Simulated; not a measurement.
# Hf3Si2N: one candidate of a structure search, part 3 of 3

Where does this trial cell of Hf3Si2N go when cell and atoms are let free?

DFT PBE, scalar-relativistic, plane waves, PAW.

**4. Relaxation on the finer mesh**

The end of the coarse run is made exact in the group found at a tolerance of 0.06 Å and reduced to its primitive cell.

Input file input.yaml:

```yaml
crystal:
  lattice:
    - [4.5817626034, 0.0, 0.0]
    - [-2.2908813017, 3.9679228087, 0.0]
    - [0.0, 0.0, 8.496166602]
  atoms:
    - { symbol: Hf, position: [0.3333333333, 0.6666666667, 0.5] }
    - { symbol: Hf, position: [0.6666666667, 0.3333333333, 0.5] }
    - { symbol: Hf, position: [0.0, 0.0, 0.0] }
    - { symbol: Si, position: [0.0, 0.0, 0.7018467896] }
    - { symbol: Si, position: [0.0, 0.0, 0.2981532104] }
    - { symbol: "N", position: [0.0, 0.0, 0.5] }
basis:
  ecutwfc: 420
kpoints:
  mp_grid: { grid: [12, 12, 6] }
hamiltonian:
  xc: pbe
scf:
  occupations: { method: gaussian, width: 0.1 }
output:
  forces: true
  stress: true
  eigenvalues: true
relax:
  adjacent_minimum: "off"
  f_tol: 0.01
  max_steps: 80
  cell: { stress_tol: 0.05 }
```

Command:

```bash
> dft run input.yaml --threads 1 --pin off --max-ram 2560MiB --backend cpu --events-out ev --progress --plain --runs-dir out
```

Standard output:

```text
Warning: RAYON_NUM_THREADS=1 ignored (pool sized by the plan → 1); use --threads N
Engine: dft, x86_64-unknown-linux-gnu
Pseudopotentials: kind: paw
Pseudopotential: Hf, paw, valence charge 26, recommended cutoff 420 eV (normal), Hf.paw
Pseudopotential: Si, paw, valence charge 4, recommended cutoff 420 eV (normal), Si.paw
Pseudopotential: N, paw, valence charge 5, recommended cutoff 420 eV (normal), N.paw
Functional definition: PBE
  parameter kappa = 0.804
  parameter beta = 0.06672455060314922
  exchange = pbe_x(kappa = kappa, mu = beta*pi^2/3)
  correlation = pbe_c(beta = beta)
Crystal: 6 atoms, lattice volume = 154.461 Å³
Basis set: ecut = 420 eV, 3047 PW (Γ), exchange–correlation on 64×64×120 points (8 copies of the dense FFT grid, shifted against one another)
Bands: 55, of which v1, the nominal top of the filled ones, is band 46 counted from 1 (45 counted from 0)
Symmetry: 24 space group operations
Space group: P6/mmm (ITA 191), of the structure as read, at distance tolerance 5.4e-5 Å
k-points: 76 of 864
Non-local potential: Hf, projectors of the file, l = 0: 3, l = 1: 2, l = 2: 2, l = 3: 3
Non-local potential: Si, projectors of the file, l = 0: 2, l = 1: 2, l = 2: 2
Non-local potential: N, projectors of the file, l = 0: 2, l = 1: 2, l = 2: 1
PAW form: soft (Blöchl's): semilocal exchange-correlation on the pseudo side does not see the compensation charge
PAW one-centre angular grid: Hf, 590 points (default); XC on 64 Gauss nodes
PAW one-centre angular grid: Si, 110 points (default); XC on 64 Gauss nodes
PAW one-centre angular grid: N, 110 points (default); XC on 64 Gauss nodes
Initial density: superposition of atomic densities (neutral atoms: chi_scale 0, normalization atom), corrected by the library's trained network
Initial wavefunctions: pseudopotential atomic-orbital guess
Functional: x = pbe(κ = 0.804, μ = 0.2195149727645171), c = pbe(β = 0.06672455060314922)
SCF iter   1: F=—  HF=-48812.200983 eV  |F-HF|=—  |Δ(HF+E_count)|=         —  Δρ=1.66e-2  dr2=2.88e0  ethr=1.77e-3  ⟨swp⟩=6.2  Hψ=16103  notcnv=0
preconditioner: auto → LDOS  [metal: Δε(μ)=0.020 eV  Ē_g=10.881 eV  σ=0.100 eV  W_gap=0.11  n_scr=36 (ndim 8)  ℏωp=24.5 eV  f_vac=0.095  D(μ)=6.84/eV (n_scr^D=54)  β→1.0]
SCF iter   2: F=—  HF=-48812.030531 eV  |F-HF|=—  |Δ(HF+E_count)|=   1.70e-1  Δρ=4.57e-3  dr2=2.93e-2  ethr=1.77e-3  ⟨swp⟩=1.9  Hψ=5204  notcnv=0  defer=118
SCF iter   3: F=—  HF=-48812.036809 eV  |F-HF|=—  |Δ(HF+E_count)|=   6.28e-3  Δρ=2.80e-3  dr2=3.38e-2  ethr=3.22e-5  ⟨swp⟩=2.0  Hψ=7436  notcnv=0  defer=137
SCF iter   4: F=—  HF=-48812.030920 eV  |F-HF|=—  |Δ(HF+E_count)|=   5.89e-3  Δρ=1.25e-3  dr2=2.42e-3  ethr=3.22e-5  ⟨swp⟩=2.0  Hψ=7421  notcnv=0  defer=137
SCF iter   5: F=—  HF=-48812.028664 eV  |F-HF|=—  |Δ(HF+E_count)|=   2.26e-3  Δρ=2.76e-4  dr2=2.41e-4  ethr=2.66e-6  ⟨swp⟩=2.0  Hψ=7419  notcnv=0  defer=137
SCF iter   6: F=—  HF=-48812.028634 eV  |F-HF|=—  |Δ(HF+E_count)|=   3.00e-5  Δρ=7.25e-5  dr2=5.45e-6  ethr=2.65e-7  ⟨swp⟩=2.0  Hψ=5940  notcnv=0  defer=137
SCF iter   7: F=—  HF=-48812.028870 eV  |F-HF|=—  |Δ(HF+E_count)|=   2.35e-4  Δρ=1.95e-5  dr2=5.31e-7  ethr=5.99e-9  ⟨swp⟩=2.2  Hψ=7628  notcnv=0  defer=137
SCF iter   8: F=—  HF=-48812.028870 eV  |F-HF|=—  |Δ(HF+E_count)|=   6.43e-8  Δρ=8.92e-6  dr2=1.60e-7  ethr=1.10e-10  ⟨swp⟩=11.9  Hψ=21773  notcnv=0
SCF iter   9: F=-48812.028870 eV  HF=-48812.028870 eV  |F-HF|=6.03e-9  |Δ(HF+E_count)|=   2.38e-8  Δρ=3.59e-6  dr2=1.81e-8  ethr=1.10e-10  ⟨swp⟩=5.1  Hψ=15103  notcnv=0
SCF 1 converged in 9 iterations: F = -48812.028870 eV  dr2 = 1.81e-8
relax step   1: F+E_penalty+E_count = -48812.02886982 eV  Δ(F+E_penalty+E_count) = +0.000e0 eV  max|allowed force component| = 2.256e-2 eV/Å  Δτ_max = 0.0000 Å  P = +0.120 GPa  Ω = 154.461 Å³  (9 SCF iters, dr2 threshold 1.00e-7 eV, accepted)
Crystal: 6 atoms, lattice volume = 155.554 Å³
Initial density: handed on by an earlier stage of this run
Initial wavefunctions: those handed on with the density
iter 1 solved again at ethr=1.46e-5 eV; its pass at ethr=3.10e-3 eV (dr2=1.33e-2 eV) is discarded
SCF iter   1: F=—  HF=-48812.031183 eV  |F-HF|=—  |Δ(HF+E_count)|=         —  Δρ=1.18e-3  dr2=1.37e-2  ethr=1.46e-5  ⟨swp⟩=2.0  Hψ=18337  notcnv=0
preconditioner: auto → LDOS  [metal: Δε(μ)=0.005 eV  Ē_g=10.973 eV  σ=0.100 eV  W_gap=0.03  n_scr=36 (ndim 8)  ℏωp=24.4 eV  f_vac=0.081  D(μ)=6.89/eV (n_scr^D=66)  β→1.0]
SCF iter   2: F=—  HF=-48812.030330 eV  |F-HF|=—  |Δ(HF+E_count)|=   8.53e-4  Δρ=3.40e-4  dr2=1.90e-4  ethr=1.46e-5  ⟨swp⟩=1.4  Hψ=4214  notcnv=0
SCF iter   3: F=—  HF=-48812.030559 eV  |F-HF|=—  |Δ(HF+E_count)|=   2.29e-4  Δρ=1.96e-4  dr2=5.45e-5  ethr=2.08e-7  ⟨swp⟩=2.0  Hψ=7666  notcnv=0
SCF iter   4: F=—  HF=-48812.030508 eV  |F-HF|=—  |Δ(HF+E_count)|=   5.08e-5  Δρ=8.69e-5  dr2=4.08e-5  ethr=5.99e-8  ⟨swp⟩=2.3  Hψ=7592  notcnv=0
SCF iter   5: F=—  HF=-48812.030505 eV  |F-HF|=—  |Δ(HF+E_count)|=   2.77e-6  Δρ=2.70e-5  dr2=1.24e-6  ethr=4.48e-8  ⟨swp⟩=1.3  Hψ=4206  notcnv=0
SCF iter   6: F=-48812.030506 eV  HF=-48812.030506 eV  |F-HF|=9.08e-8  |Δ(HF+E_count)|=   2.33e-7  Δρ=6.57e-6  dr2=4.88e-8  ethr=4.53e-10  ⟨swp⟩=6.6  Hψ=18458  notcnv=0
SCF 2 converged in 6 iterations: F = -48812.030506 eV  dr2 = 4.88e-8
relax step   2: F+E_penalty+E_count = -48812.03050564 eV  Δ(F+E_penalty+E_count) = -1.636e-3 eV  max|allowed force component| = 7.575e-2 eV/Å  Δτ_max = 0.0019 Å  P = -0.166 GPa  Ω = 155.554 Å³  energy of the carried Pulay correction = -5.726e-4 eV  (6 SCF iters, dr2 threshold 4.12e-7 eV, accepted)
Crystal: 6 atoms, lattice volume = 155.415 Å³
Basis set: ecut = 420 eV, 3011 PW (Γ), exchange–correlation on 64×64×120 points (8 copies of the dense FFT grid, shifted against one another)
iter 1 solved again at ethr=3.63e-6 eV; its pass at ethr=3.10e-3 eV (dr2=3.30e-3 eV) is discarded
SCF iter   1: F=—  HF=-48812.031620 eV  |F-HF|=—  |Δ(HF+E_count)|=         —  Δρ=9.02e-4  dr2=3.55e-3  ethr=3.63e-6  ⟨swp⟩=2.0  Hψ=18011  notcnv=0
preconditioner: auto → LDOS  [metal: Δε(μ)=0.006 eV  Ē_g=10.978 eV  σ=0.100 eV  W_gap=0.03  n_scr=36 (ndim 8)  ℏωp=24.4 eV  f_vac=0.082  D(μ)=6.76/eV (n_scr^D=54)  β→1.0]
SCF iter   2: F=—  HF=-48812.031131 eV  |F-HF|=—  |Δ(HF+E_count)|=   4.89e-4  Δρ=3.69e-4  dr2=3.77e-4  ethr=3.63e-6  ⟨swp⟩=2.0  Hψ=6829  notcnv=0
SCF iter   3: F=—  HF=-48812.031296 eV  |F-HF|=—  |Δ(HF+E_count)|=   1.66e-4  Δρ=1.30e-4  dr2=3.43e-5  ethr=4.15e-7  ⟨swp⟩=2.0  Hψ=7642  notcnv=0
SCF iter   4: F=—  HF=-48812.031293 eV  |F-HF|=—  |Δ(HF+E_count)|=   3.31e-6  Δρ=6.39e-5  dr2=1.64e-5  ethr=3.77e-8  ⟨swp⟩=2.0  Hψ=7635  notcnv=0
SCF iter   5: F=-48812.031288 eV  HF=-48812.031288 eV  |F-HF|=2.43e-7  |Δ(HF+E_count)|=   4.46e-6  Δρ=1.86e-5  dr2=5.40e-7  ethr=6.59e-10  ⟨swp⟩=4.3  Hψ=20510  notcnv=0
SCF 3 converged in 5 iterations: F = -48812.031288 eV  dr2 = 5.40e-7
relax step   3: F+E_penalty+E_count = -48812.03128824 eV  Δ(F+E_penalty+E_count) = -7.826e-4 eV  max|allowed force component| = 1.987e-2 eV/Å  Δτ_max = 0.0005 Å  P = +0.053 GPa  Ω = 155.415 Å³  energy of the carried Pulay correction = -5.003e-4 eV  (5 SCF iters, dr2 threshold 6.00e-7 eV, accepted)
Crystal: 6 atoms, lattice volume = 155.599 Å³
iter 1 solved again at ethr=7.62e-7 eV; its pass at ethr=3.10e-3 eV (dr2=6.93e-4 eV) is discarded
SCF iter   1: F=—  HF=-48812.031098 eV  |F-HF|=—  |Δ(HF+E_count)|=         —  Δρ=3.38e-4  dr2=6.90e-4  ethr=7.62e-7  ⟨swp⟩=2.2  Hψ=17134  notcnv=0
preconditioner: auto → LDOS  [metal: Δε(μ)=0.001 eV  Ē_g=10.978 eV  σ=0.100 eV  W_gap=0.01  n_scr=36 (ndim 8)  ℏωp=24.4 eV  f_vac=0.083  D(μ)=6.82/eV (n_scr^D=54)  β→1.0]
SCF iter   2: F=—  HF=-48812.031042 eV  |F-HF|=—  |Δ(HF+E_count)|=   5.63e-5  Δρ=1.38e-4  dr2=4.18e-5  ethr=7.58e-7  ⟨swp⟩=2.0  Hψ=4804  notcnv=0
SCF iter   3: F=—  HF=-48812.031250 eV  |F-HF|=—  |Δ(HF+E_count)|=   2.08e-4  Δρ=4.13e-5  dr2=8.74e-6  ethr=4.59e-8  ⟨swp⟩=2.0  Hψ=7328  notcnv=0
SCF iter   4: F=—  HF=-48812.031251 eV  |F-HF|=—  |Δ(HF+E_count)|=   1.07e-6  Δρ=1.36e-5  dr2=8.28e-7  ethr=9.61e-9  ⟨swp⟩=1.8  Hψ=4260  notcnv=0
SCF iter   5: F=—  HF=-48812.031251 eV  |F-HF|=—  |Δ(HF+E_count)|=   4.34e-8  Δρ=4.91e-6  dr2=6.06e-8  ethr=9.09e-10  ⟨swp⟩=2.0  Hψ=6914  notcnv=0
SCF iter   6: F=-48812.031251 eV  HF=-48812.031251 eV  |F-HF|=1.34e-9  |Δ(HF+E_count)|=   4.10e-8  Δρ=1.88e-6  dr2=6.21e-9  ethr=2.88e-11  ⟨swp⟩=5.0  Hψ=16356  notcnv=0
SCF 4 converged in 6 iterations: F = -48812.031251 eV  dr2 = 6.21e-9
relax step   4: F+E_penalty+E_count = -48812.03125103 eV  Δ(F+E_penalty+E_count) = +3.722e-5 eV  max|allowed force component| = 1.220e-2 eV/Å  Δτ_max = 0.0019 Å  P = -0.005 GPa  Ω = 155.599 Å³  energy of the carried Pulay correction = -5.962e-4 eV  (6 SCF iters, dr2 threshold 2.62e-8 eV, accepted)
Crystal: 6 atoms, lattice volume = 155.561 Å³
iter 1 solved again at ethr=4.46e-8 eV; its pass at ethr=3.10e-3 eV (dr2=4.06e-5 eV) is discarded
SCF iter   1: F=—  HF=-48812.031062 eV  |F-HF|=—  |Δ(HF+E_count)|=         —  Δρ=8.83e-5  dr2=3.98e-5  ethr=4.46e-8  ⟨swp⟩=1.2  Hψ=14895  notcnv=0
preconditioner: auto → LDOS  [metal: Δε(μ)=0.002 eV  Ē_g=10.976 eV  σ=0.100 eV  W_gap=0.01  n_scr=36 (ndim 8)  ℏωp=24.4 eV  f_vac=0.082  D(μ)=6.81/eV (n_scr^D=54)  β→1.0]
SCF iter   2: F=—  HF=-48812.031283 eV  |F-HF|=—  |Δ(HF+E_count)|=   2.21e-4  Δρ=3.10e-5  dr2=1.29e-6  ethr=4.38e-8  ⟨swp⟩=2.0  Hψ=4717  notcnv=0
SCF iter   3: F=—  HF=-48812.031279 eV  |F-HF|=—  |Δ(HF+E_count)|=   4.23e-6  Δρ=1.64e-5  dr2=5.21e-7  ethr=1.41e-9  ⟨swp⟩=2.0  Hψ=7658  notcnv=0
SCF iter   4: F=—  HF=-48812.031278 eV  |F-HF|=—  |Δ(HF+E_count)|=   3.79e-7  Δρ=7.09e-6  dr2=2.46e-7  ethr=5.73e-10  ⟨swp⟩=2.0  Hψ=7561  notcnv=0
SCF iter   5: F=—  HF=-48812.031278 eV  |F-HF|=—  |Δ(HF+E_count)|=   2.14e-8  Δρ=2.01e-6  dr2=1.38e-8  ethr=2.70e-10  ⟨swp⟩=1.9  Hψ=4317  notcnv=0
SCF iter   6: F=-48812.031278 eV  HF=-48812.031278 eV  |F-HF|=4.87e-10  |Δ(HF+E_count)|=  6.18e-10  Δρ=5.08e-7  dr2=6.81e-10  ethr=1.02e-11  ⟨swp⟩=4.1  Hψ=14733  notcnv=0
SCF 5 converged in 6 iterations: F = -48812.031278 eV  dr2 = 6.81e-10
relax step   5: F+E_penalty+E_count = -48812.03127816 eV  Δ(F+E_penalty+E_count) = -2.713e-5 eV  max|allowed force component| = 9.829e-5 eV/Å  Δτ_max = 0.0005 Å  P = -0.000 GPa  Ω = 155.561 Å³  energy of the carried Pulay correction = -5.760e-4 eV  (6 SCF iters, dr2 threshold 9.30e-9 eV, accepted)
Initial wavefunctions: pseudopotential atomic-orbital guess (no wavefunctions were taken with the density)
iter 1 solved again at ethr=3.49e-7 eV; its pass at ethr=3.10e-3 eV (dr2=3.18e-4 eV) is discarded
SCF iter   1: F=—  HF=-48812.031733 eV  |F-HF|=—  |Δ(HF+E_count)|=         —  Δρ=2.37e-5  dr2=1.08e-7  ethr=3.49e-7  ⟨swp⟩=3.5  Hψ=28502  notcnv=0
eigensolver tolerance schedule: the retry pair's looser diagonalisation over-reported the residual by 2944.52 of it (diagonalisation noise at 0.50 of the residual, at the tolerance the schedule requests for it); recorded, not acted on — ethr = c·dr2/N_el stays at c = 1.0e-1
preconditioner: auto → LDOS  [metal: Δε(μ)=0.002 eV  Ē_g=10.977 eV  σ=0.100 eV  W_gap=0.01  n_scr=36 (ndim 8)  ℏωp=24.4 eV  f_vac=0.082  D(μ)=6.81/eV (n_scr^D=54)  β→1.0]
SCF iter   2: F=—  HF=-48812.031952 eV  |F-HF|=—  |Δ(HF+E_count)|=   2.19e-4  Δρ=7.97e-6  dr2=7.18e-8  ethr=1.19e-10  ⟨swp⟩=3.6  Hψ=11318  notcnv=0
SCF iter   3: F=—  HF=-48812.031951 eV  |F-HF|=—  |Δ(HF+E_count)|=   8.98e-8  Δρ=3.42e-6  dr2=1.32e-8  ethr=7.89e-11  ⟨swp⟩=3.0  Hψ=8178  notcnv=0
SCF iter   4: F=—  HF=-48812.031951 eV  |F-HF|=—  |Δ(HF+E_count)|=   1.40e-8  Δρ=7.43e-7  dr2=6.23e-10  ethr=1.45e-11  ⟨swp⟩=2.0  Hψ=7655  notcnv=0
SCF iter   5: F=—  HF=-48812.031951 eV  |F-HF|=—  |Δ(HF+E_count)|=  2.76e-10  Δρ=2.44e-7  dr2=1.70e-10  ethr=1.00e-12  ⟨swp⟩=2.0  Hψ=7625  notcnv=0
SCF iter   6: F=-48812.031951 eV  HF=-48812.031951 eV  |F-HF|=2.91e-11  |Δ(HF+E_count)|=  5.09e-11  Δρ=1.12e-7  dr2=1.07e-11  ethr=1.00e-12  ⟨swp⟩=6.2  Hψ=18273  notcnv=0
SCF 6 converged in 6 iterations: F = -48812.031951 eV  dr2 = 1.07e-11
relax step   6: F+E_penalty+E_count = -48812.03195144 eV  Δ(F+E_penalty+E_count) = -6.733e-4 eV  max|allowed force component| = 2.116e-4 eV/Å  Δτ_max = 0.0000 Å  P = +0.005 GPa  Ω = 155.561 Å³  stress off target by 1.20e-2 GPa  SCF on the basis re-selected at this cell (its energy is not comparable with the rows above)  (6 SCF iters)
basis re-selected at this cell: Δ(F+E_penalty+E_count) = -6.733e-4 eV, ΔP = +0.006 GPa vs the last step (what re-selecting the basis moved, of the pressure what is left beyond the Pulay correction that the steps carried, after the strain that the cell walked since its last selection, with what the two solves' SCF thresholds leave and, on support functions, any second-order correction that the steps lacked; it is no measure of the basis error at this ecutwfc). This SCF's stress stands 1.20e-2 GPa from its target on what of the cell is left free (relax.cell.stress_tol is 5.00e-2 GPa) and its largest allowed force component is 2.12e-4 eV/Å (relax.f_tol is 1.00e-2 eV/Å): within both
SCF converged after 6 iterations
Free energy (F): -48812.031951 eV
Harris-Foulkes:  -48812.031951 eV  (|F-HF|=2.91e-11)
Internal energy: -48811.997893 eV  (E = F + TS)
E sigma→0 (E₀):  -48812.014922 eV
Entropy (-TS):   -0.034058 eV (-5.676 meV/atom)
Fermi energy:    9.780646 eV
--- Per-component energies (eV) ---
  E_band       = -690.210068
  E_kinetic    = 1485.129616
  E_local      = -25319.187158  (includes V_loc(G=0)·N_el)
  E_nonlocal   = -3636.054903
  E_hartree    = 11748.311413
  E_xc         = -1066.222705
  E_vxc        = -962.561321  (∫ρ·V_xc dr)
  E_paw        = -21934.063830  (= ΣΔE_a)
  E_vpaw       = 4245.841031  (= ΣTr[D̂ρ^β])
  E_aug_tail   = 0.000099  (compensation charges beyond the density's cutoff)
  E_ewald      = -10089.910425
  E_smearing   = -0.034058  (= −TS)
  E_closure    = 0.000000  (closes the sum)
  Σ components = -48812.031951   (vs F -48812.031951, Δ=0.00e0)
--- Forces (eV/Å), atoms counted from 1 ---
  atom   1  Hf     0.00000000     0.00000000     0.00000000
  atom   2  Hf     0.00000000    -0.00000000    -0.00000000
  atom   3  Hf     0.00000000    -0.00000000     0.00000000
  atom   4  Si     0.00000000     0.00000000    -0.00021162
  atom   5  Si     0.00000000    -0.00000000     0.00021162
  atom   6  N      0.00000000    -0.00000000     0.00000000
  max |Σ_I F_I| component: 2.31e-18 eV/Å
--- Stress (GPa, compression-positive) ---
        0.012021       0.000000      -0.000000
       -0.000000       0.012021       0.000000
       -0.000000       0.000000      -0.007722
  P = ⅓ Tr σ = 0.0054 GPa (0.054 kbar)
--- Band table (eV; the first three rows and the last of 76) ---
  k-point 0: bands = ["-53.6081", "-52.4386", "-52.1845", "-22.3268", "-22.3268", "-21.9832", "-21.7085", "-21.7085", "-21.2139", "-20.8537", "-20.4670", "-20.4670", "-7.8045", "-3.7487", "-3.7471", "-3.5815", "-3.5815", "-3.4812", "-3.4812", "-3.4599", "-2.3754", "-2.3586", "-2.3533", "-2.3417", "-2.3417", "-2.2979", "-2.2979", "-2.2862", "-2.2852", "-2.2852", "-2.2716", "-2.2716", "-2.1791", "-2.1788", "-0.1814", "2.8385", "3.4523", "3.4523", "5.7817", "7.1803", "8.1956", "8.7795", "8.7795", "9.3273", "9.3273", "9.7431", "10.5452", "10.5452", "11.0647", "11.0647", "11.3467", "11.3467", "11.7691", "11.7691", "12.6556"]
  k-point 1: bands = ["-53.6081", "-52.4386", "-52.1845", "-22.3268", "-22.3268", "-21.9832", "-21.7085", "-21.7085", "-21.2139", "-20.8537", "-20.4670", "-20.4670", "-7.8041", "-3.7487", "-3.7471", "-3.5815", "-3.5815", "-3.4812", "-3.4812", "-3.4597", "-2.3755", "-2.3586", "-2.3533", "-2.3417", "-2.3417", "-2.2979", "-2.2979", "-2.2862", "-2.2852", "-2.2852", "-2.2716", "-2.2716", "-2.1791", "-2.1788", "-0.2089", "2.9844", "3.4515", "3.4515", "5.4257", "7.4374", "8.2173", "8.8564", "8.8564", "9.3194", "9.3194", "9.8414", "10.5693", "10.5693", "10.7801", "10.7801", "11.0553", "11.0553", "12.1297", "12.4027", "12.4027"]
  k-point 2: bands = ["-53.6081", "-52.4386", "-52.1845", "-22.3268", "-22.3268", "-21.9832", "-21.7085", "-21.7085", "-21.2139", "-20.8537", "-20.4670", "-20.4670", "-7.8032", "-3.7487", "-3.7471", "-3.5815", "-3.5815", "-3.4812", "-3.4812", "-3.4592", "-2.3756", "-2.3586", "-2.3533", "-2.3417", "-2.3417", "-2.2979", "-2.2979", "-2.2862", "-2.2852", "-2.2852", "-2.2716", "-2.2716", "-2.1791", "-2.1788", "-0.2608", "3.3734", "3.4498", "3.4498", "4.7734", "7.7782", "8.2614", "9.0706", "9.0706", "9.3043", "9.3043", "10.1622", "10.1648", "10.1648", "10.6205", "10.6205", "11.0331", "11.0331", "11.3831", "12.7763", "13.1768"]
  k-point 75: bands = ["-53.6080", "-52.3127", "-52.3127", "-22.3312", "-22.3312", "-21.9826", "-21.8985", "-21.1039", "-21.1039", "-21.0348", "-21.0348", "-20.2617", "-7.5698", "-3.7486", "-3.7477", "-3.5812", "-3.5812", "-3.4816", "-3.4816", "-3.4587", "-2.3480", "-2.3418", "-2.3418", "-2.3380", "-2.3353", "-2.3353", "-2.2828", "-2.2828", "-2.2716", "-2.2654", "-2.2654", "-2.2471", "-2.2471", "-2.2365", "-0.3212", "3.4386", "3.4386", "4.7936", "4.8397", "7.4351", "7.4351", "8.1615", "8.1615", "8.7333", "9.1394", "9.1394", "9.1759", "10.2949", "10.2949", "10.8245", "11.1754", "11.1754", "12.4341", "12.4341", "13.3721"]
--- Relaxed structure (5 steps of the walk, 5 accepted, 1 SCFs on fresh bases) ---
  F+E_penalty+E_count = -48812.03195144 eV   max|allowed force component| = 2.116e-4 eV/Å   (the final SCF, on the basis selected at the relaxed cell)
  cell:  # Å, volume = 155.5605 Å³
    - [4.608347595767595, 7.674915048783153e-34, 2.6176942398528257e-33]
    - [-2.3041737978837973, 3.990946087403678, -1.2138946712959314e-33]
    - [4.4474803254409306e-33, 2.0331338630587115e-34, 8.458206941109374]
  atoms:
    - { symbol: Hf, position: [0.3333333333333333, 0.6666666666666667, 0.5000000000000001] }
    - { symbol: Hf, position: [0.6666666666666667, 0.3333333333333333, 0.5000000000000001] }
    - { symbol: Hf, position: [-4.9071255250127164e-36, 2.857159906556743e-35, 8.507383178591665e-21] }
    - { symbol: Si, position: [8.483500984356354e-35, -2.4010676523487908e-35, 0.7019780015160181] }
    - { symbol: Si, position: [1.3683647965845627e-34, -3.2100257383342585e-35, 0.2980219984839821] }
    - { symbol: N, position: [3.264726803833802e-35, 2.398960990666538e-35, 0.5000000000000001] }
```

It took 7.8 min on 1 thread of Intel Xeon at 2.50GHz (Skylake/Cascade Lake), shared host; peak memory 0.76 GiB.

The steps of the relaxation:

```
step  energy from step 1 (eV/cell)  largest force component (eV/Å)  pressure (GPa)  volume (Å³)
   1                        0.0000                          0.0226            0.12       154.46
   2                       -0.0016                          0.0757           -0.17       155.55
   3                       -0.0024                          0.0199            0.05       155.42
   4                       -0.0024                          0.0122            0.00       155.60
   5                       -0.0024                          0.0001            0.00       155.56
   6                       -0.0031                          0.0002            0.01       155.56
```

Step 1 is the start. Step 6 repeats the geometry before it on a plane-wave basis chosen anew for that cell, so its energy need not be comparable with the rows above.

|  | before | after | change |
| --- | --- | --- | --- |
| a (Å) | 4.582 | 4.608 | +0.6 % |
| b (Å) | 4.582 | 4.608 | +0.6 % |
| c (Å) | 8.496 | 8.458 | -0.4 % |
| volume (Å³/atom) | 25.74 | 25.93 | +0.7 % |
| shortest distance (Å) | 1.715 | 1.708 | -0.4 % |
| space group (0.01 Å) | P6/mmm | P6/mmm | same |

The run keeps the 24 symmetry operations of the start, so it could not have lowered the symmetry.

**5. Outcome**

What follows sums up all 3 parts. Changes of volume or cell count from the first structure of part 1.

```
                                                              quantity                                                                       value
                                symmetry at the end (tolerance 0.05 Å)                                                space group P6/mmm (No. 191)
                                                     conventional cell  a = 4.608 Å, b = 4.608 Å, c = 8.458 Å, α = 90.00°, β = 90.00°, γ = 120.00°
                                                                volume                                                               25.93 Å³/atom
energy over the elements (uncorrected; H, N, O, F and Cl as molecules)                                                               +1.28 eV/atom
                                                       gap on the mesh                                                                none (metal)
```

What this shows: The space group P6/mmm (No. 191) is kept, and the volume per atom grows by 27.1 % from the first guess. With a positive formation energy it can't be a ground state. No finished test with a distortion of lower symmetry is shown, so the end may be a saddle point. The runs treat Hf without spin-orbit coupling. The final runs have no spin polarisation, so a magnetic state may lie lower.
